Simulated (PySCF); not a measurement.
# C2EuN2S2 (Eu(NCS)2): the cost of one run

Program: PySCF 2.14.0. Level of theory: PBE0, Eu lcecp-0-SVP with ECP53, N def2-SVP, C def2-SVP, S def2-SVP; scalar-relativistic core potentials, no spin–orbit coupling. These are calculated values, not measurements.

1 further run of the same task is left out (for a known fault of the program).

## 1. The system as given

7 atoms, charge 0, spin multiplicity 1.

Bond lengths: Eu1–N2 2.516 Å, Eu1–N5 2.516 Å, N2–C3 1.190 Å, C3–S4 1.610 Å, N5–C6 1.190 Å, C6–S7 1.610 Å. Angles: N2–Eu1–N5 131.8°, Eu1–N2–C3 180.0°, N2–C3–S4 180.0°, Eu1–N5–C6 180.0°, N5–C6–S7 180.0°.

Geometry (Å):

```xyz
7
charge 0, multiplicity 1
Eu    0.0000    0.0000    0.0000
N     2.2962    0.0000    1.0276
C     3.3824    0.0000    1.5137
S     4.8519    0.0000    2.1714
N    -2.2962    0.0000    1.0276
C    -3.3824    0.0000    1.5137
S    -4.8519    0.0000    2.1714
```

Formal oxidation states: Eu +2. Each metal's 7 4f electrons lie in its core potential, so multiplicities, spins and levels count the valence alone.

## 2. SCF at the start, singlet

The input, run.py (the lines that set the calculation):

```python
mol = gto.M(atom='''
Eu     0.00000     0.00000     0.00000
N      2.29620     0.00000     1.02760
C      3.38240     0.00000     1.51370
S      4.85190     0.00000     2.17140
N     -2.29620     0.00000     1.02760
C     -3.38240     0.00000     1.51370
S     -4.85190     0.00000     2.17140''',
    basis={'Eu': 'lcecp-0-SVP', 'N': 'def2-SVP', 'C': 'def2-SVP', 'S': 'def2-SVP'},
    ecp={'Eu': 'lcecp-0-SVP'},
    charge=0, spin=0)
mf = dft.RKS(mol, xc='PBE0')
mf.grids.atom_grid = (50, 194)  # f atoms: unpruned, at least (60, 302)
mf = mf.density_fit()  # fitting sets: Eu AutoAux, N def2-universal-JKFIT, C def2-universal-JKFIT, S def2-universal-JKFIT
mf.conv_tol = 1e-08; mf.max_cycle = 55
mf.kernel(dm0)  # dm0: free metal ions and neutral atoms
```

Command:

```console
OMP_NUM_THREADS=2 python run.py
```

Q: Estimate wall time and peak memory on 2 threads of AMD EPYC 7R43 (Zen 3), shared host.

About 7.2 s, with a peak of 0.62 GiB.
